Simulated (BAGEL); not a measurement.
# CH3NOSi (SMILES O=C=N[SiH3]) at HF/3-21G (density fitting with qzvpp-jkfit)

Aim: the energy change on altering one bond length of CH3NOSi at HF/3-21G (density fitting with qzvpp-jkfit), from 2 runs. 

Program for the calculation: BAGEL 1.2.2.

5 further runs of the same task are left out: 4 that didn't finish, 1 set aside as unsound or not needed. Runs told in other sessions of the task aren't counted.

## 1. Starting point

CH3NOSi: 7 atoms, total charge 0, spin state singlet. As SMILES, `O=C=N[SiH3]`. Geometry: relaxed at PBE0-D4/def2-TZVP.

Bond lengths: O1–C2 1.165 Å, C2–N3 1.190 Å, N3–Si4 1.705 Å, Si4–H5 1.482 Å, Si4–H6 1.482 Å, Si4–H7 1.482 Å. Angles: O1–C2–N3 180.0°, C2–N3–Si4 179.9°, N3–Si4–H5 108.9°, N3–Si4–H6 108.9°, N3–Si4–H7 108.9°, H5–Si4–H6 110.0°, H5–Si4–H7 110.0°, H6–Si4–H7 110.0°.

## 2. A single-point energy at HF/3-21G (density fitting with qzvpp-jkfit)

The input, calc.json:

```json
{ "bagel": [

{
  "title": "molecule",
  "basis": "3-21g",
  "df_basis": "qzvpp-jkfit",
  "angstrom": true,
  "geometry": [
    { "atom": "O", "xyz": [       1.158900,      -2.416100,       1.429200 ] },
    { "atom": "C", "xyz": [       0.716600,      -1.490800,       0.876400 ] },
    { "atom": "N", "xyz": [       0.264700,      -0.545500,       0.311400 ] },
    { "atom": "Si", "xyz": [      -0.383100,       0.810100,      -0.495400 ] },
    { "atom": "H", "xyz": [       0.728400,       1.598400,      -1.077200 ] },
    { "atom": "H", "xyz": [      -1.134700,       1.634700,       0.479400 ] },
    { "atom": "H", "xyz": [      -1.289500,       0.341100,      -1.569500 ] }
  ]
},

{ "title": "hf" },

{ "title": "print", "file": "orbitals.molden", "orbitals": true }

]}
```

On the command line:

```console
BAGEL_NUM_THREADS=1 BAGEL calc.json > calc.out
```

Standard output:

```text
* using 1 threads per process

  ===============================================================
  ===============================================================

  *** Geometry ***

  { "atom" : "O", "xyz" : [      2.190004,     -4.565767,      2.700797 ] },
  { "atom" : "C", "xyz" : [      1.354178,     -2.817204,      1.656156 ] },
  { "atom" : "N", "xyz" : [      0.500211,     -1.030846,      0.588461 ] },
  { "atom" : "Si", "xyz" : [     -0.723954,      1.530867,     -0.936170 ] },
  { "atom" : "H", "xyz" : [      1.376477,      3.020538,     -2.035613 ] },
  { "atom" : "H", "xyz" : [     -2.144272,      3.089135,      0.905935 ] },
  { "atom" : "H", "xyz" : [     -2.436802,      0.644586,     -2.965925 ] },

  Number of auxiliary basis functions:      411

  Since a DF basis is specified, we compute 2- and 3-index integrals:
    o Being stored without compression. Storage requirement is 0.007 GB

  Number of basis functions:       46
  Number of electrons      :       38

    * METHOD: MOLECULE                             0.09

  *** RHF ***

  === Nuclear Repulsion ===
   138.6223918367

      * DIIS with orbital gradients will be used.

  === RHF iteration (3-21g) ===
      0       -455.29104487          0.02717964           0.02
      1       -455.37228482          0.01756950           0.02
      2       -455.41126531          0.00194598           0.02
      3       -455.41188911          0.00124522           0.02
      4       -455.41213261          0.00014813           0.02
      5       -455.41213776          0.00003637           0.02
      6       -455.41213818          0.00001161           0.02
      7       -455.41213823          0.00000252           0.02
      8       -455.41213823          0.00000109           0.02
      9       -455.41213823          0.00000044           0.01
     10       -455.41213823          0.00000017           0.02
     11       -455.41213823          0.00000005           0.01
     12       -455.41213823          0.00000001           0.02
    * SCF iteration converged.

    * Permanent dipole moment:
           (    0.382753,    -0.800779,     0.476624) a.u.

    * METHOD: HF                                   0.28

    * METHOD: PRINT                                0.00

  ===============================================================
```

Wall time 0.5 s (1 thread of Arm Neoverse V2, shared host).

## 3. The distorted shape at the same level

The input, job.json:

```json
{ "bagel" : [

{
  "title" : "molecule",
  "basis" : "3-21g",
  "df_basis" : "qzvpp-jkfit",
  "angstrom" : true,
  "geometry" : [
    { "atom" : "O", "xyz" : [    1.689674,   -3.526490,    2.092578 ] },
    { "atom" : "C", "xyz" : [    0.716600,   -1.490800,    0.876400 ] },
    { "atom" : "N", "xyz" : [    0.264700,   -0.545500,    0.311400 ] },
    { "atom" : "Si", "xyz" : [   -0.383100,    0.810100,   -0.495400 ] },
    { "atom" : "H", "xyz" : [    0.728400,    1.598400,   -1.077200 ] },
    { "atom" : "H", "xyz" : [   -1.134700,    1.634700,    0.479400 ] },
    { "atom" : "H", "xyz" : [   -1.289500,    0.341100,   -1.569500 ] }
  ]
},
{
  "title" : "hf"
},
{
  "title" : "print",
  "file" : "orbitals.molden",
  "orbitals" : true
}

]}
```

On the command line:

```console
BAGEL_NUM_THREADS=1 BAGEL job.json > job.out
```

Standard output:

```text
* using 1 threads per process

  ===============================================================
  ===============================================================

  *** Geometry ***

  { "atom" : "O", "xyz" : [      3.193021,     -6.664100,      3.954399 ] },
  { "atom" : "C", "xyz" : [      1.354178,     -2.817204,      1.656156 ] },
  { "atom" : "N", "xyz" : [      0.500211,     -1.030846,      0.588461 ] },
  { "atom" : "Si", "xyz" : [     -0.723954,      1.530867,     -0.936170 ] },
  { "atom" : "H", "xyz" : [      1.376477,      3.020538,     -2.035613 ] },
  { "atom" : "H", "xyz" : [     -2.144272,      3.089135,      0.905935 ] },
  { "atom" : "H", "xyz" : [     -2.436802,      0.644586,     -2.965925 ] },

  Number of auxiliary basis functions:      411

  Since a DF basis is specified, we compute 2- and 3-index integrals:
    o Being stored without compression. Storage requirement is 0.007 GB

  Number of basis functions:       46
  Number of electrons      :       38

    * METHOD: MOLECULE                             0.09

  *** RHF ***

  === Nuclear Repulsion ===
   117.7150645902

      * DIIS with orbital gradients will be used.

  === RHF iteration (3-21g) ===
      0       -454.54210814          0.04892860           0.02
      1       -448.29304917          0.09706636           0.02
      2       -454.31811627          0.05628282           0.02
      3       -454.30871325          0.05483966           0.02
      4       -454.30698784          0.05484140           0.02
      5       -454.57772914          0.04515021           0.02
      6       -454.65865667          0.04593419           0.02
      7       -455.16228074          0.01138673           0.02
      8       -455.20476968          0.00249442           0.02
      9       -455.20737719          0.00071993           0.02
     10       -455.20758303          0.00014026           0.02
     11       -455.20758769          0.00004446           0.02
     12       -455.20758820          0.00001024           0.02
     13       -455.20758824          0.00000294           0.02
     14       -455.20758824          0.00000049           0.02
     15       -455.20758824          0.00000013           0.02
     16       -455.20758824          0.00000002           0.02
     17       -455.20758824          0.00000001           0.02
    * SCF iteration converged.

    * Permanent dipole moment:
           (    0.462565,    -0.967726,     0.576342) a.u.

    * METHOD: HF                                   0.39

    * METHOD: PRINT                                0.00

  ===============================================================
```

Run time: 0.62 s. Hardware: 1 thread of Arm Neoverse V2, shared host.

## 4. Summary of results

Level: HF/3-21G (density fitting with qzvpp-jkfit).

```
                                                         quantity          value
                                        first shape: total energy  -455.41214 Eh
                                       first shape: dipole moment         2.56 D
                                         first shape: HOMO energy      -11.55 eV
                                         first shape: LUMO energy        4.11 eV
                                       first shape: HOMO–LUMO gap       15.66 eV
                                    distorted shape: total energy  -455.20759 Eh
                                   distorted shape: dipole moment         3.09 D
                                     distorted shape: HOMO energy      -12.99 eV
                                     distorted shape: LUMO energy        2.37 eV
                                   distorted shape: HOMO–LUMO gap       15.36 eV
energy change with the O1–C2 bond stretched from 1.165 to 2.563 Å       5.566 eV
```

With the O1–C2 bond stretched from 1.165 to 2.563 Å the energy rises by 5.57 eV (537 kJ/mol). The first shape isn't relaxed at this level, so the change isn't measured from a minimum. A restricted reference can't describe the breaking bond well at this length.
